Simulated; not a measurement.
# LiCl: LDA, GGA and meta-GGA on one cell, part 2 of 2

Aim: hold the geometry of LiCl and change the functional (LDA, PBEsol, r²SCAN), with LAPW and PAW, to see how pressure and electronic structure move. Some runs scale the volume too.

Several functionals; a cell built from a prototype (rocksalt type), not taken from measurement. The steps go on from the part before.

### 9 PBEsol, PAW, volume × 0.96

File input.yaml:

```yaml
crystal:
  lattice:
    - [0.0, 2.5400472488, 2.5400472488]
    - [2.5400472488, 0.0, 2.5400472488]
    - [2.5400472488, 2.5400472488, 0.0]
  atoms:
    - { symbol: Li, position: [0.0, 0.0, 0.0] }
    - { symbol: Cl, position: [0.5, 0.5, 0.5] }
kpoints:
  mp_grid: { grid: [14, 14, 14] }
scf:
  occupations: { method: fermi_dirac, width: 0.05 }
hamiltonian:
  xc: pbesol
  pseudopotentials: { kind: paw }
output:
  forces: true
  stress: true
  eigenvalues: true
  efg: { contact_densities: true }
```

Started as:

```sh
> dft run input.yaml --threads 1 --pin off --max-ram 2048MiB --backend cpu --events-out ev --progress --plain --runs-dir out
```

The program printed (excerpt; [...] marks lines left out):

```text
[...]
Pseudopotentials: kind: paw
Pseudopotential: Li, paw, valence charge 3, recommended cutoff 420 eV (normal)
Pseudopotential: Cl, paw, valence charge 7, recommended cutoff 420 eV (normal)
Functional definition: PBEsol
[...]
Crystal: 2 atoms, lattice volume = 32.776 Å³
Basis set: ecut = 420 eV, 645 PW (Γ), exchange–correlation on 50×50×50 points (8 copies of the dense FFT grid, shifted against one another)
Bands: 9, of which v1, the nominal top of the filled ones, is band 5 counted from 1 (4 counted from 0)
Symmetry: 48 space group operations
Space group: Fm-3m (ITA 225), of the structure as read, at distance tolerance 3.2e-5 Å
k-points: 104 of 2744
[...]
SCF iter   1: F=—  HF=-1267.483708 eV  |F-HF|=—  |Δ(HF+E_count)|=         —  Δρ=3.94e-3  dr2=6.75e-3  ethr=1.77e-3  ⟨swp⟩=6.7  Hψ=6768  notcnv=0
[...]
E sigma→0 (E₀):  -1267.481085 eV
Fermi energy:    5.164045 eV
[...]
--- Forces (eV/Å), atoms counted from 1 ---
  atom   1  Li    -0.00000000     0.00000000     0.00000000
  atom   2  Cl     0.00000000    -0.00000000     0.00000000
[...]
--- Stress (GPa, compression-positive) ---
       -0.321266       0.000000       0.000000
       -0.000000      -0.321266       0.000000
       -0.000000       0.000000      -0.321266
  P = ⅓ Tr σ = -0.3213 GPa (-3.213 kbar)
--- PAW observables at the nuclei: V_zz in 10²¹ V/m², potentials from the cell's mean, atoms counted from 1 ---
  atom   1  Li V_zz =    -0.000000   η = 0.0000   by run symmetry: forbidden
            electrostatic potential = -165.122329 V   contact ρ = 92.825488 e/Å³
  atom   2  Cl V_zz =    +0.000000   η = 0.0000   by run symmetry: forbidden
            electrostatic potential = -1773.082891 V   contact ρ = 24015.803011 e/Å³
--- Band table (eV; the first three rows and the last of 104) ---
  k-point 0: bands = ["-40.8779", "-11.5889", "1.9090", "1.9090", "1.9090", "8.2032", "13.5765", "13.5765", "13.5765"]
[...]
```

Wall time 3 s (1 thread of AMD EPYC 7R43 (Zen 3), shared host); peak memory 0.38 GiB.

This run gives: pressure -0.32 GPa; gap on the k mesh 6.29 eV.

### 10 r²SCAN, LAPW

File input.yaml:

```yaml
crystal:
  lattice:
    - [0.0, 2.5748467409, 2.5748467409]
    - [2.5748467409, 0.0, 2.5748467409]
    - [2.5748467409, 2.5748467409, 0.0]
  atoms:
    - { symbol: Li, position: [0.0, 0.0, 0.0] }
    - { symbol: Cl, position: [0.5, 0.5, 0.5] }
kpoints:
  mp_grid: { grid: [14, 14, 14] }
  band_path:
    path:
      - [0.0, 0.0, 0.0]
      - [0.5, 0.0, 0.5]
      - [0.625, 0.25, 0.625]
      - [0.375, 0.375, 0.75]
      - [0.0, 0.0, 0.0]
      - [0.5, 0.5, 0.5]
      - [0.5, 0.25, 0.75]
      - [0.5, 0.0, 0.5]
    npoints: 5
scf:
  occupations: { method: fermi_dirac, width: 0.05 }
hamiltonian:
  xc: r2scan
  pseudopotentials: { kind: all_electron, lapw: { basis_error: 0.00025 } }
output:
  forces: true
  stress: true
  eigenvalues: true
```

Started as:

```sh
> dft run input.yaml --threads 1 --pin off --max-ram 2048MiB --backend cpu --events-out ev --progress --plain --runs-dir out
```

The program printed (excerpt; [...] marks lines left out):

```text
LAPW: plane waves up to 7.058 Å⁻¹, error target 2.5e-4 eV per atom; small_component_spin mean_spin; Li in spheres of 1.142 Å, 3 of its electrons in bands, Dirac shells []; Cl in spheres of 1.433 Å, 15 of its electrons in bands, Dirac shells []
[...]
Pseudopotentials: kind: all_electron
Pseudopotential: Li, LAPW, valence charge 3, Koelling and Harmon's equation, gaussian nucleus
Pseudopotential: Cl, LAPW, valence charge 15, Koelling and Harmon's equation, gaussian nucleus
Functional definition: r2SCAN
[...]
Crystal: 2 atoms, lattice volume = 34.142 Å³
Basis set: ecut = 189.7721738427456 eV, 181 PW (Γ), exchange–correlation at level 3
Bands: 13, of which v1, the nominal top of the filled ones, is band 9 counted from 1 (8 counted from 0)
Symmetry: 48 space group operations
Space group: Fm-3m (ITA 225), of the structure as read, at distance tolerance 3.2e-5 Å
k-points: 104 of 2744
[...]
SCF iter   5: F=-12771.598084 eV  HF=-12771.598083 eV  |F-HF|=1.93e-7  |Δ(HF+E_count)|=   6.90e-6  Δρ=1.19e-5  dr2=4.35e-8  dr2_τ=2.65e-8  ethr=8.37e-9  ⟨swp⟩=3.0  Hψ=3935  notcnv=0
[...]
NSCF: frozen V_eff on 36 k-points
SCF converged after 5 iterations
Free energy (F): -12771.598084 eV
[...]
E sigma→0 (E₀):  -12771.598084 eV
Fermi energy:    5.254256 eV
[...]
--- Forces (eV/Å), atoms counted from 1 ---
  atom   1  Li     0.00000000    -0.00000000    -0.00000000
  atom   2  Cl    -0.00000000     0.00000000    -0.00000000
[...]
--- Stress (GPa, compression-positive) ---
       -0.734724       0.000000       0.000000
        0.000000      -0.734724       0.000000
        0.000000       0.000000      -0.734724
  P = ⅓ Tr σ = -0.7347 GPa (-7.347 kbar)
--- Band table (eV; the first three rows and the last of 104) ---
  k-point 0: bands = ["-246.9778", "-183.7259", "-183.7259", "-183.7259", "-43.1942", "-12.3781", "1.5701", "1.5701", "1.5701", "8.7235", "14.0731", "14.0731", "14.0731"]
[...]
```

Wall time 12 s (1 thread of AMD EPYC 7R43 (Zen 3), shared host); peak memory 0.39 GiB.

Read from it: pressure -0.73 GPa; gap 7.15 eV, direct at Γ.

### 11 r²SCAN, PAW

Edit input.yaml of step 10 so:

```diff
@@ -25,3 +25,3 @@
   xc: r2scan
-  pseudopotentials: { kind: all_electron, lapw: { basis_error: 0.00025 } }
+  pseudopotentials: { kind: paw }
 output:
@@ -30 +30,2 @@
   eigenvalues: true
+  efg: { contact_densities: true }
```

Started as:

```sh
> dft run input.yaml --threads 1 --pin off --max-ram 2048MiB --backend cpu --events-out ev --progress --plain --runs-dir out
```

The program printed (excerpt; [...] marks lines left out):

```text
[...]
Pseudopotentials: kind: paw
Pseudopotential: Li, paw, valence charge 3, recommended cutoff 500 eV (meta_gga)
Pseudopotential: Cl, paw, valence charge 7, recommended cutoff 500 eV (meta_gga)
Functional definition: r2SCAN
[...]
Crystal: 2 atoms, lattice volume = 34.142 Å³
Basis set: ecut = 500 eV, 893 PW (Γ), exchange–correlation on 108×108×108 points (64 copies of the dense FFT grid, shifted against one another)
Bands: 9, of which v1, the nominal top of the filled ones, is band 5 counted from 1 (4 counted from 0)
Symmetry: 48 space group operations
Space group: Fm-3m (ITA 225), of the structure as read, at distance tolerance 3.2e-5 Å
k-points: 104 of 2744
[...]
SCF iter   1: F=—  HF=-1292.771013 eV  |F-HF|=—  |Δ(HF+E_count)|=         —  Δρ=4.33e-3  dr2=3.05e-3  dr2_τ=2.06e-3  ethr=1.77e-3  ⟨swp⟩=7.0  Hψ=7000  notcnv=0
[...]
E sigma→0 (E₀):  -1292.791461 eV
Fermi energy:    4.910472 eV
[...]
--- Forces (eV/Å), atoms counted from 1 ---
  atom   1  Li    -0.00000000     0.00000000     0.00000000
  atom   2  Cl     0.00000000    -0.00000000     0.00000000
[...]
--- Stress (GPa, compression-positive) ---
       -0.721627      -0.000000       0.000000
       -0.000000      -0.721627       0.000000
        0.000000      -0.000000      -0.721627
  P = ⅓ Tr σ = -0.7216 GPa (-7.216 kbar)
--- PAW observables at the nuclei: V_zz in 10²¹ V/m², potentials from the cell's mean, atoms counted from 1 ---
  atom   1  Li V_zz =    -0.000000   η = 0.0000   by run symmetry: forbidden
            electrostatic potential = -165.489971 V   contact ρ = 93.861862 e/Å³
  atom   2  Cl V_zz =    -0.000000   η = 0.0000   by run symmetry: forbidden
            electrostatic potential = -1772.456868 V   contact ρ = 24058.893602 e/Å³
--- Band table (eV; the first three rows and the last of 104) ---
  k-point 0: bands = ["-43.5248", "-12.7181", "1.2254", "1.2254", "1.2254", "8.3806", "13.7240", "13.7240", "13.7240"]
[...]
```

It took 13 s on 1 thread of AMD EPYC 7R43 (Zen 3), shared host; peak memory 0.48 GiB.

This run gives: pressure -0.72 GPa; gap 7.15 eV, direct at Γ.

### 12 Functionals side by side

```
                        run  pressure (GPa)  gap on the k mesh (eV)  SCF cycles, all passes
                  LDA, LAPW           -3.52                    5.92                       5
                   LDA, PAW           -3.53                    5.91                       6
   LDA, LAPW, volume × 0.96           -2.41                    6.15                       5
    LDA, PAW, volume × 0.96           -2.43                    6.15                       6
               PBEsol, LAPW           -1.60                    6.06                       5
                PBEsol, PAW           -1.58                    6.06                       6
PBEsol, LAPW, volume × 0.96           -0.34                    6.29                       5
 PBEsol, PAW, volume × 0.96           -0.32                    6.29                       6
               r²SCAN, LAPW           -0.73                    7.15                       5
                r²SCAN, PAW           -0.72                    7.15                       6
```

Highest filled and lowest empty level at the labelled points (eV from each run's valence-band top):

```csv
point,LDA top,LDA bottom,PBEsol top,PBEsol bottom,r²SCAN top,r²SCAN bottom
Γ,0.00,5.92,0.00,6.06,0.00,7.15
X,-1.12,7.55,-1.10,7.67,-1.10,8.58
U,-0.84,7.74,-0.83,7.87,-0.83,8.79
K,-0.84,7.74,-0.83,7.87,-0.83,8.79
Γ,0.00,5.92,0.00,6.06,0.00,7.15
L,-0.26,6.38,-0.26,6.53,-0.27,7.52
W,-1.08,9.21,-1.07,9.33,-1.06,10.26
X,-1.12,7.55,-1.10,7.67,-1.10,8.58
```

### 13 Outcome

This closing draws on all 2 parts.

| quantity | value |
| --- | --- |
| pressure, LDA (LAPW) | -3.52 GPa |
| pressure, PBEsol (LAPW) | -1.60 GPa |
| pressure, r²SCAN (LAPW) | -0.73 GPa |
| pressure, LDA, LAPW, volume × 0.96 | -2.41 GPa |
| pressure, PBEsol, LAPW, volume × 0.96 | -0.34 GPa |
| gap, LDA | 5.92 eV |
| gap, PBEsol | 6.06 eV |
| gap, r²SCAN | 7.15 eV |

What this shows: At the same cell the pressure rises in the order LDA (-3.5 GPa) < PBEsol (-1.6 GPa) < r²SCAN (-0.7 GPa) (LAPW): the lower it is, the smaller the cell that the functional wants. Gaps: LDA 5.92, PBEsol 6.06, r²SCAN 7.15 eV. These are Kohn-Sham gaps; semilocal ones mostly lie below the measured gap. A straight line through the two PBEsol volumes puts zero pressure near 16.20 Å³/atom. Over the pairs set side by side here (LDA, LDA, PBEsol, PBEsol, r²SCAN), PAW stays within 0.02 GPa of LAPW.
